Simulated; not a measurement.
**AlZnH3S: geometry optimisation**

The task: find the minimum of AlZnH3S nearest to the start.

Program: an electronic-structure code. Level of theory: RKS B3LYP-D4/def2-TZVP. These are calculated values, not measurements.

**1. The starting structure**

SMILES `[AlH2][S][ZnH]`, 6 atoms, charge 0, spin multiplicity 1.

Atoms are counted from 1 here; the program's logs count them from 0.

Bond lengths: Al1–S2 2.184 Å, Al1–H4 1.594 Å, Al1–H5 1.609 Å, S2–Zn3 2.202 Å, Zn3–H6 1.535 Å. Angles: S2–Al1–H4 120.6°, S2–Al1–H5 116.8°, H4–Al1–H5 122.6°, Al1–S2–Zn3 89.9°, S2–Zn3–H6 176.6°.

Geometry (Å):

| atom | x (Å) | y (Å) | z (Å) |
| --- | --- | --- | --- |
| Al1 | -0.0557 | -0.8382 | -1.0071 |
| S2 | 1.6396 | -0.2162 | 0.2215 |
| Zn3 | 0.3078 | 1.0953 | 1.3850 |
| H4 | 0.1420 | -1.8822 | -2.1956 |
| H5 | -1.4857 | -0.1944 | -0.6482 |
| H6 | -0.5480 | 2.0357 | 2.2443 |

**2. Relaxation**

Contents of input.yaml:

```yaml
crystal:
  periodic: [false, false, false]
  atoms:
    - { symbol: Al, position_ang: [-0.055722, -0.838242, -1.007101] }
    - { symbol: S, position_ang: [1.639562, -0.21621, 0.221538] }
    - { symbol: Zn, position_ang: [0.307769, 1.095311, 1.385019] }
    - { symbol: H, position_ang: [0.142048, -1.882154, -2.195586] }
    - { symbol: H, position_ang: [-1.485671, -0.194381, -0.64822] }
    - { symbol: H, position_ang: [-0.547997, 2.035676, 2.24435] }
basis:
  gaussian: { orbitals: def2-TZVP }
hamiltonian:
  xc: { name: B3LYP }
  dispersion: d4
output:
  forces: true
relax:
  f_tol: 0.003
  max_steps: 120
```

On the command line:

```
$ dft run input.yaml --threads 1 --pin off --max-ram 2560MiB --backend cpu --events-out ev --progress --plain --runs-dir out
```

Standard output, shortened:

```text
Warning: RAYON_NUM_THREADS=1 ignored (pool sized by the plan → 1); use --threads N
[...]
Functional definition: B3LYP
[...]
1187 factors; their error is unknown
[...]
mean field -65905.63830939 eV, -2421.9875354239 hartree, gradient 4.6e-5 eV, S^2 0.000000; 0 other end points of the search recorded, 0 dependent functions left out
[...]
reference -65905.63858477 eV, -2421.9875455439 hartree; 31, 31 occupied and 109, 109 virtual orbitals, 1187 factors
relax step   1: F+E_penalty+E_count = -65905.86249237 eV  Δ(F+E_penalty+E_count) = +0.000e0 eV  max|allowed force component| = 2.849e-1 eV/Å  Δτ_max = 0.0000 Å  (26 SCF iters, accepted)
[...]
relax step   6: F+E_penalty+E_count = -65905.88186771 eV  Δ(F+E_penalty+E_count) = -4.031e-4 eV  max|allowed force component| = 1.313e-2 eV/Å  Δτ_max = 0.0123 Å  (27 SCF iters, accepted)
[...]
relax step   7: F+E_penalty+E_count = -65905.88189779 eV  Δ(F+E_penalty+E_count) = -3.007e-5 eV  max|allowed force component| = 2.426e-3 eV/Å  Δτ_max = 0.0066 Å  (24 SCF iters, accepted)
1187 factors; their error is unknown
[...]
mean field -65905.66091289 eV, -2421.9883660873 hartree, gradient 1.7e-5 eV, S^2 0.000000; 1 other end points of the search recorded, 0 dependent functions left out
[...]
reference -65905.66118947 eV, -2421.9883762512 hartree; 31, 31 occupied and 109, 109 virtual orbitals, 1187 factors
Total energy: -65905.88217436 eV, -2421.9964972963 hartree
Atom 0 at    -0.094712    -0.866216    -1.052241 Å, force    -0.000240    -0.002426    -0.001661 eV/Å
Atom 1 at     1.536398    -0.190301     0.218706 Å, force    -0.000016     0.000988    -0.000168 eV/Å
Atom 2 at     0.342841     1.153751     1.463483 Å, force    -0.000328    -0.000189     0.001400 eV/Å
Atom 3 at     0.212740    -1.904295    -2.193873 Å, force     0.000333     0.000407     0.000477 eV/Å
Atom 4 at    -1.549202    -0.298727    -0.797985 Å, force    -0.000199     0.000925     0.000218 eV/Å
Atom 5 at    -0.448077     2.105788     2.361909 Å, force     0.000450     0.000293    -0.000266 eV/Å
Dipole moment:    -0.136202     0.095209     0.072880 e Å
```

Wall time 48 s (1 thread of Arm Neoverse V2, shared host); peak memory 0.33 GiB.

Energy and force along the way:

| step | energy from step 1 (eV) | largest force component (eV/Å) |
| --- | --- | --- |
| 1 | 0.0000 | 0.2849 |
| 2 | -0.0124 | 0.0611 |
| 3 | -0.0154 | 0.0303 |
| 4 | -0.0170 | 0.1263 |
| 5 | -0.0190 | 0.0788 |
| 6 | -0.0194 | 0.0131 |
| 7 | -0.0194 | 0.0024 |

Bond lengths before and after, largest changes first:

| bond | before (Å) | after (Å) | change (Å) |
| --- | --- | --- | --- |
| Al1–H5 | 1.609 | 1.582 | -0.027 |
| Al1–H4 | 1.594 | 1.573 | -0.021 |
| S2–Zn3 | 2.202 | 2.186 | -0.015 |
| Al1–S2 | 2.184 | 2.175 | -0.009 |
| Zn3–H6 | 1.535 | 1.529 | -0.005 |

**3. Results**

```
             quantity      value
        energy gained  0.0194 eV
root mean square move    0.128 Å
        dipole moment     0.87 D
```

In words: Bond lengths: Al1–S2 2.175 Å, Al1–H4 1.573 Å, Al1–H5 1.582 Å, S2–Zn3 2.186 Å, Zn3–H6 1.529 Å. Angles: S2–Al1–H4 118.8°, S2–Al1–H5 118.9°, H4–Al1–H5 122.2°, Al1–S2–Zn3 96.6°, S2–Zn3–H6 178.0°. No frequencies were computed here.
